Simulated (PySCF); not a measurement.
# C₃H₇BF₂: spin-spin couplings at several levels of theory, part 4 of 4

PySCF 2.14.0. Atoms count from 0. The steps go on from the part before.

## 11. Indirect couplings: B3LYP/pcJ-0

The job: settings as JSON, then the geometry in Å.

```
{"job": {"kind": "j", "xc": "B3LYP", "basis": "pcJ-0"}, "charge": 0, "multiplicity": 1}
C     -0.317168     1.370436     0.180988
C     -0.010193    -0.004889    -0.424692
B      1.508629    -0.339164    -0.190101
F      2.397610    -0.118656    -1.145558
C     -0.878673    -1.077259     0.199427
F     -0.482672    -2.317353    -0.251260
H      0.241277     2.169654    -0.327898
H     -1.389077     1.613393     0.095331
H     -0.055985     1.410271     1.251407
H     -0.209420     0.025717    -1.510129
H      1.932769    -0.744194     0.872209
H     -0.786055    -1.063652     1.300422
H     -1.944081    -0.939869    -0.057256
```

With the program's defaults for keys left out, this is: B3LYP/pcJ-0 indirect spin-spin coupling, non-relativistic, gas phase.

Output:

```text
coarse grid: 10856 points
cycle   1  E = -342.4702605191  dE =  7.422e-02  |g| = 6.921e-01  |ddm| = 3.309e+00
cycle   2  E = -342.4050011352  dE =  6.526e-02  |g| = 9.788e-01  |ddm| = 1.348e+00
cycle   3  E = -342.5548949794  dE = -1.499e-01  |g| = 9.849e-02  |ddm| = 7.757e-01
cycle   4  E = -342.5565266627  dE = -1.632e-03  |g| = 4.610e-02  |ddm| = 1.286e-01
cycle   5  E = -342.5569122675  dE = -3.856e-04  |g| = 5.470e-03  |ddm| = 3.957e-02
cycle   6  E = -342.5569188900  dE = -6.622e-06  |g| = 1.508e-03  |ddm| = 6.271e-03
final grid: 105648 points
cycle   7  E = -342.4882997557  dE = -9.436e-05  |g| = 4.774e-03  |ddm| = 1.079e-02
cycle   8  E = -342.4882993196  dE =  4.361e-07  |g| = 3.783e-03  |ddm| = 5.700e-03
cycle   9  E = -342.4883018355  dE = -2.516e-06  |g| = 1.065e-03  |ddm| = 3.870e-03
cycle  10  E = -342.4883020136  dE = -1.781e-07  |g| = 3.150e-04  |ddm| = 9.152e-04
cycle  11  E = -342.4883020317  dE = -1.813e-08  |g| = 2.863e-05  |ddm| = 2.815e-04
cycle  12  E = -342.4883020319  dE = -1.668e-10  |g| = 1.068e-05  |ddm| = 3.893e-05
converged SCF energy = -342.4883020319

Indirect spin-spin couplings (Hz)
  i      j    bonds     total        FC       PSO       DSO        SD
  0 C    1 C    1     21.978    21.836    -0.077     0.219         -
  0 C    2 B    2     -1.626    -1.550    -0.072     0.055    -0.059
  0 C    3 F    3      0.377    -0.045     0.682    -0.106    -0.155
  0 C    4 C    2      0.791     0.866    -0.109     0.035         -
  0 C    5 F    3      2.547     4.623    -2.130    -0.293     0.347
  0 C    6 H    1    116.843   115.164     0.950     0.729         -
  0 C    7 H    1    117.564   115.864     0.963     0.737         -
  0 C    8 H    1    113.538   111.785     1.000     0.753         -
  0 C    9 H    2     -4.882    -4.939     0.150    -0.093         -
  0 C   10 H    3      0.137     0.146     0.052    -0.061         -
  0 C   11 H    3      1.628     1.567    -0.023     0.084         -
  0 C   12 H    3      0.779     0.776     0.003     0.000         -
  1 C    2 B    1     45.728    46.845    -1.824     0.332     0.375
  1 C    3 F    2      4.475    11.246    -7.660     0.020     0.868
  1 C    4 C    1     27.535    28.251    -0.994     0.277         -
  1 C    5 F    2     15.104    15.023    -1.162     0.048     1.195
  1 C    6 H    2     -1.021    -1.108     0.154    -0.067         -
  1 C    7 H    2     -3.937    -4.005     0.142    -0.074         -
  1 C    8 H    2     -1.845    -1.970     0.188    -0.064         -
  1 C    9 H    1    111.695   109.482     1.006     1.207         -
  1 C   10 H    2     14.260    14.403    -0.145     0.001         -
  1 C   11 H    2     -0.500    -0.446    -0.040    -0.014         -
  1 C   12 H    2     -1.491    -1.388    -0.059    -0.044         -
  2 B    3 F    1   -269.975  -184.999   -83.656     0.703    -2.023
  2 B    4 C    2     -1.929    -1.861    -0.083     0.078    -0.062
  2 B    5 F    3      5.682     4.898     0.877     0.253    -0.346
  2 B    6 H    3      1.107     0.982    -0.018     0.135     0.008
  2 B    7 H    3      8.941     8.985     0.387    -0.438     0.007
  2 B    8 H    3      2.399     2.307    -0.160     0.241     0.011
  2 B    9 H    2     -6.065    -6.040    -0.134     0.040     0.069
  2 B   10 H    1    146.851   146.834    -1.405     1.189     0.233
  2 B   11 H    3      2.818     2.907    -0.259     0.180    -0.011
  2 B   12 H    3      9.992    10.110     0.335    -0.459     0.005
  3 F    4 C    3      2.317     2.994     0.090    -0.197    -0.571
  3 F    5 F    4      4.957     0.998     5.941    -0.316    -1.667
  3 F    6 H    4      0.275    -0.352     0.210     0.187     0.231
  3 F    7 H    4      0.255     0.456     1.029    -1.159    -0.071
  3 F    9 H    3      8.858    11.279    -2.540     0.283    -0.163
  3 F   10 H    2     46.877    56.530    -9.080    -0.975     0.401
  3 F   11 H    4     -2.002    -0.799    -0.028    -0.989    -0.186
  3 F   12 H    4      2.931     3.440     0.709    -1.222     0.004
  4 C    5 F    1   -320.758  -365.948    24.438     0.861    19.891
  4 C    6 H    3     14.998    15.092     0.259    -0.354         -
  4 C    7 H    3      4.526     4.469    -0.092     0.149         -
  4 C    8 H    3      1.880     1.880    -0.090     0.091         -
  4 C    9 H    2     -4.909    -4.795    -0.149     0.035         -
  4 C   10 H    3      1.766     1.757    -0.095     0.104         -
  4 C   11 H    1    128.734   127.806    -0.235     1.163         -
  4 C   12 H    1    131.547   130.644    -0.231     1.135         -
  5 F    6 H    4      2.454     2.158     1.412    -1.272     0.157
  5 F    7 H    4     -0.824    -1.503     1.658    -1.040     0.062
  5 F    8 H    4     -1.355    -1.873     1.535    -0.970    -0.048
  5 F    9 H    3      2.949     0.657     2.644    -0.084    -0.269
  5 F   10 H    4      1.724     0.999     0.804     0.172    -0.252
  5 F   11 H    2     37.954    31.103    10.863    -0.904    -3.107
  5 F   12 H    2     39.398    32.390    11.031    -0.964    -3.060
  6 H    7 H    2    -14.797   -13.958     1.341    -2.181         -
  6 H    8 H    2    -13.799   -12.986     1.333    -2.146         -
  6 H    9 H    3      4.266     4.406    -0.071    -0.068         -
  6 H   10 H    4     -0.270     0.000     0.428    -0.698         -
  6 H   11 H    4     -0.858    -0.391     0.974    -1.440         -
  6 H   12 H    4     -0.943    -0.493     0.881    -1.331         -
  7 H    8 H    2    -13.639   -12.828     1.296    -2.107         -
  7 H    9 H    3      4.322     4.566     0.101    -0.344         -
  7 H   10 H    4     -0.900    -0.482     0.869    -1.287         -
  7 H   11 H    4     -0.319    -0.204    -0.015    -0.100         -
  7 H   12 H    4      0.431     0.016    -0.831     1.246         -
  8 H    9 H    3     15.012    15.827     1.728    -2.543         -
  8 H   11 H    4      0.229    -0.251    -0.925     1.404         -
  8 H   12 H    4     -0.465    -0.154     0.380    -0.691         -
  9 H   10 H    3      3.873     4.511     1.237    -1.875         -
  9 H   11 H    3     12.628    13.525     1.692    -2.590         -
  9 H   12 H    3      6.303     6.370    -0.170     0.103         -
 10 H   11 H    4      0.286    -0.098    -0.679     1.063         -
 10 H   12 H    4     -0.866    -0.333     0.935    -1.468         -
 11 H   12 H    2     -9.396    -8.731     0.968    -1.633         -
```

Run time: 9.8 s. Hardware: 1 thread of Arm Neoverse V1, shared host; peak memory 0.57 GiB.

In short: J(C4,F5) -320.8 Hz, J(B2,F3) -270.0 Hz, J(B2,H10) 146.9 Hz (means over like pairs).

## 12. Spin-spin couplings: B3LYP/def2-TZVP

Settings changed since step 11:

```diff
@@ -1,2 +1,2 @@
-{"job": {"kind": "j", "xc": "B3LYP", "basis": "pcJ-0"}, "charge": 0, "multiplicity": 1}
+{"job": {"kind": "j", "xc": "B3LYP", "basis": "def2-TZVP"}, "charge": 0, "multiplicity": 1}
 C     -0.317168     1.370436     0.180988
```

Method: B3LYP/def2-TZVP indirect spin-spin coupling, non-relativistic, gas phase.

Output:

```text
coarse grid: 10856 points
cycle   1  E = -343.1852786954  dE =  4.213e-01  |g| = 7.072e-01  |ddm| = 2.518e+00
cycle   2  E = -343.0808890405  dE =  1.044e-01  |g| = 1.115e+00  |ddm| = 1.312e+00
cycle   3  E = -343.2681519521  dE = -1.873e-01  |g| = 9.900e-02  |ddm| = 8.386e-01
cycle   4  E = -343.2697253918  dE = -1.573e-03  |g| = 4.658e-02  |ddm| = 9.372e-02
cycle   5  E = -343.2702012947  dE = -4.759e-04  |g| = 5.539e-03  |ddm| = 3.347e-02
cycle   6  E = -343.2702063794  dE = -5.085e-06  |g| = 2.405e-03  |ddm| = 4.714e-03
final grid: 105648 points
cycle   7  E = -343.2680862709  dE = -1.085e-04  |g| = 4.922e-03  |ddm| = 6.389e-02
cycle   8  E = -343.2680830870  dE =  3.184e-06  |g| = 5.998e-03  |ddm| = 7.405e-03
cycle   9  E = -343.2680917295  dE = -8.642e-06  |g| = 7.607e-04  |ddm| = 4.115e-03
cycle  10  E = -343.2680918056  dE = -7.613e-08  |g| = 4.264e-04  |ddm| = 9.091e-04
cycle  11  E = -343.2680918313  dE = -2.576e-08  |g| = 6.303e-05  |ddm| = 3.076e-04
cycle  12  E = -343.2680918320  dE = -7.101e-10  |g| = 1.849e-05  |ddm| = 6.229e-05
converged SCF energy = -343.2680918320

Indirect spin-spin couplings (Hz)
  i      j    bonds     total        FC       PSO       DSO        SD
  0 C    1 C    1     28.447    28.374    -0.139     0.212         -
  0 C    2 B    2     -0.969    -0.890    -0.080     0.054    -0.053
  0 C    3 F    3      1.676     1.187     0.728    -0.120    -0.119
  0 C    4 C    2      2.588     2.657    -0.103     0.033         -
  0 C    5 F    3     14.965    17.315    -2.403    -0.309     0.363
  0 C    6 H    1    129.207   127.237     1.336     0.635         -
  0 C    7 H    1    128.764   126.779     1.342     0.644         -
  0 C    8 H    1    123.980   121.940     1.384     0.656         -
  0 C    9 H    2     -4.406    -4.480     0.186    -0.112         -
  0 C   10 H    3     -0.078    -0.055     0.043    -0.066         -
  0 C   11 H    3      1.752     1.706    -0.032     0.078         -
  0 C   12 H    3      0.910     0.915     0.002    -0.007         -
  1 C    2 B    1     62.149    63.088    -1.652     0.323     0.390
  1 C    3 F    2     11.200    17.160    -6.673    -0.010     0.724
  1 C    4 C    1     36.941    37.785    -1.111     0.267         -
  1 C    5 F    2     21.481    22.271    -1.584     0.013     0.781
  1 C    6 H    2     -0.833    -0.904     0.157    -0.086         -
  1 C    7 H    2     -3.890    -3.970     0.171    -0.091         -
  1 C    8 H    2     -1.720    -1.862     0.226    -0.083         -
  1 C    9 H    1    122.617   120.216     1.274     1.127         -
  1 C   10 H    2     16.231    16.450    -0.207    -0.012         -
  1 C   11 H    2     -0.453    -0.375    -0.041    -0.037         -
  1 C   12 H    2     -1.524    -1.386    -0.072    -0.066         -
  2 B    3 F    1   -192.351  -124.114   -66.093     0.509    -2.653
  2 B    4 C    2     -1.534    -1.436    -0.109     0.076    -0.065
  2 B    5 F    3     11.579    11.216     0.467     0.243    -0.347
  2 B    6 H    3      1.570     1.489    -0.055     0.128     0.008
  2 B    7 H    3     10.306    10.311     0.422    -0.452     0.024
  2 B    8 H    3      3.196     3.174    -0.228     0.236     0.014
  2 B    9 H    2     -7.003    -6.913    -0.193     0.017     0.086
  2 B   10 H    1    154.535   154.552    -1.530     1.122     0.391
  2 B   11 H    3      3.268     3.432    -0.320     0.172    -0.016
  2 B   12 H    3      9.831     9.902     0.380    -0.473     0.024
  3 F    4 C    3      6.800     7.600    -0.016    -0.213    -0.571
  3 F    5 F    4      4.423     1.596     4.163    -0.369    -0.966
  3 F    7 H    4      0.665     0.944     0.955    -1.210    -0.025
  3 F    8 H    4     -0.330    -0.235     0.630    -0.736     0.011
  3 F    9 H    3      9.622    12.226    -2.659     0.215    -0.160
  3 F   10 H    2     60.632    69.183    -7.766    -1.198     0.412
  3 F   11 H    4     -2.311    -0.744    -0.346    -1.053    -0.168
  3 F   12 H    4      4.730     5.217     0.727    -1.275     0.060
  4 C    5 F    1   -259.756  -306.969    26.107     0.727    20.380
  4 C    6 H    3     16.623    16.653     0.336    -0.366         -
  4 C    7 H    3      5.248     5.146    -0.040     0.142         -
  4 C    8 H    3      2.070     2.035    -0.048     0.083         -
  4 C    9 H    2     -4.977    -4.819    -0.173     0.015         -
  4 C   10 H    3      1.592     1.640    -0.149     0.101         -
  4 C   11 H    1    144.400   143.424    -0.086     1.061         -
  4 C   12 H    1    148.115   147.161    -0.083     1.037         -
  5 F    6 H    4      4.756     5.314     0.647    -1.323     0.117
  5 F    7 H    4     -2.462    -1.586     0.106    -1.101     0.119
  5 F    8 H    4     -2.503    -1.675     0.179    -1.029     0.022
  5 F    9 H    3      3.158     2.367     1.276    -0.168    -0.317
  5 F   10 H    4      1.091     0.892     0.308     0.143    -0.252
  5 F   11 H    2     47.675    42.442     9.641    -1.152    -3.256
  5 F   12 H    2     51.730    46.480     9.760    -1.209    -3.301
  6 H    7 H    2    -13.006   -12.827     2.197    -2.376         -
  6 H    8 H    2    -12.053   -11.887     2.182    -2.348         -
  6 H    9 H    3      4.039     4.001     0.160    -0.122         -
  6 H   10 H    4     -0.199    -0.037     0.567    -0.729         -
  6 H   11 H    4     -0.628    -0.338     1.194    -1.485         -
  6 H   12 H    4     -0.747    -0.470     1.095    -1.373         -
  7 H    8 H    2    -12.100   -11.942     2.150    -2.308         -
  7 H    9 H    3      4.025     4.062     0.362    -0.399         -
  7 H   10 H    4     -0.898    -0.634     1.057    -1.321         -
  7 H   11 H    4     -0.212    -0.221     0.143    -0.135         -
  7 H   12 H    4      0.307     0.042    -0.977     1.242         -
  8 H    9 H    3     13.815    14.355     2.085    -2.626         -
  8 H   12 H    4     -0.273    -0.146     0.605    -0.732         -
  9 H   10 H    3      2.770     3.303     1.406    -1.939         -
  9 H   11 H    3     11.260    11.890     2.050    -2.680         -
  9 H   12 H    3      5.982     5.924     0.011     0.046         -
 10 H   12 H    4     -0.602    -0.273     1.179    -1.507         -
 11 H   12 H    2     -8.332    -8.080     1.596    -1.848         -
```

It took 34 s on 1 thread of Arm Neoverse V1, shared host; peak memory 0.95 GiB.

This basis has no tight s functions, so the Fermi-contact terms are rough.

In short: J(C4,F5) -259.8 Hz, J(B2,F3) -192.4 Hz, J(B2,H10) 154.5 Hz (means over like pairs).

## 13. Comparing the runs: spin-spin couplings

Couplings (Hz), each a mean over the pairs like the one named, with basis size and wall time:

| run | C4–H12 | C4–H11 | B2–H10 | C0–H6 | C1–H9 | C4–F5 | C1–B2 | functions | time |
| --- | --- | --- | --- | --- | --- | --- | --- | --- | --- |
| HF/pcJ-1 | 189.6 | 185.8 | 171.6 | 162.1 | 154.8 | -121.4 | 82.5 | 232 | 28 s |
| LDA/pcJ-1 | 119.2 | 115.6 | 126.2 | 103.1 | 98.9 | -238.7 | 43.0 | 232 | 21 s |
| PBE/pcJ-1 | 142.2 | 138.7 | 149.6 | 123.4 | 118.2 | -251.1 | 53.9 | 232 | 30 s |
| KT2/pcJ-1 | 151.1 | 146.4 | 156.9 | 129.9 | 123.3 | -248.6 | 43.9 | 232 | 30 s |
| PBE0/pcJ-1 | 147.8 | 144.2 | 151.5 | 127.3 | 122.1 | -222.7 | 57.9 | 232 | 35 s |
| B97-2/pcJ-1 | 141.5 | 138.0 | 153.3 | 121.7 | 115.9 | -215.8 | 59.4 | 232 | 35 s |
| CAM-B3LYP/pcJ-1 | 153.5 | 149.9 | 158.0 | 132.3 | 126.8 | -212.7 | 59.7 | 232 | 48 s |
| BHandHLYP/pcJ-1 | 168.2 | 164.3 | 167.1 | 144.9 | 138.7 | -190.7 | 67.6 | 232 | 38 s |
| B3LYP/pcJ-0 | 131.5 | 128.7 | 146.9 | 116.0 | 111.7 | -320.8 | 45.7 | 99 | 9.8 s |
| B3LYP/def2-TZVP | 148.1 | 144.4 | 154.5 | 127.3 | 122.6 | -259.8 | 62.1 | 228 | 34 s |

## 14. Summary of results

The summary covers parts 1 to 4.

| quantity | value |
| --- | --- |
| point group | C1 |
| rotational constants (main isotopes) | 4.08, 2.63, 1.73 GHz |
| largest coupling of the table (HF/pcJ-1) | 1J(C,H) C4–H12, 189.6 Hz |
| range of J(C4,H12), mean over like pairs | 119.2 to 189.6 Hz |

Single values in the summary come from the first run of each kind that ended normally (HF/pcJ-1), which need not be the best level. Relaxing lowered the energy by 0.072 eV in 12 steps; the close pair that moved most is B2–F3, from 1.352 to 1.324 Å. No frequency check was run at this level, so the end point may be a saddle. Of the pairs tabulated at HF/pcJ-1, C4–H12 couples most strongly (189.6 Hz; Fermi contact 189.0 Hz). Couplings across rotatable bonds belong to this one conformer; where others are populated, the observed values are averages. The coupling C4–H12, as a mean over pairs of its kind, runs from 119.2 Hz (LDA/pcJ-1) to 189.6 Hz (HF/pcJ-1). Couplings from bases without tight functions are rough.
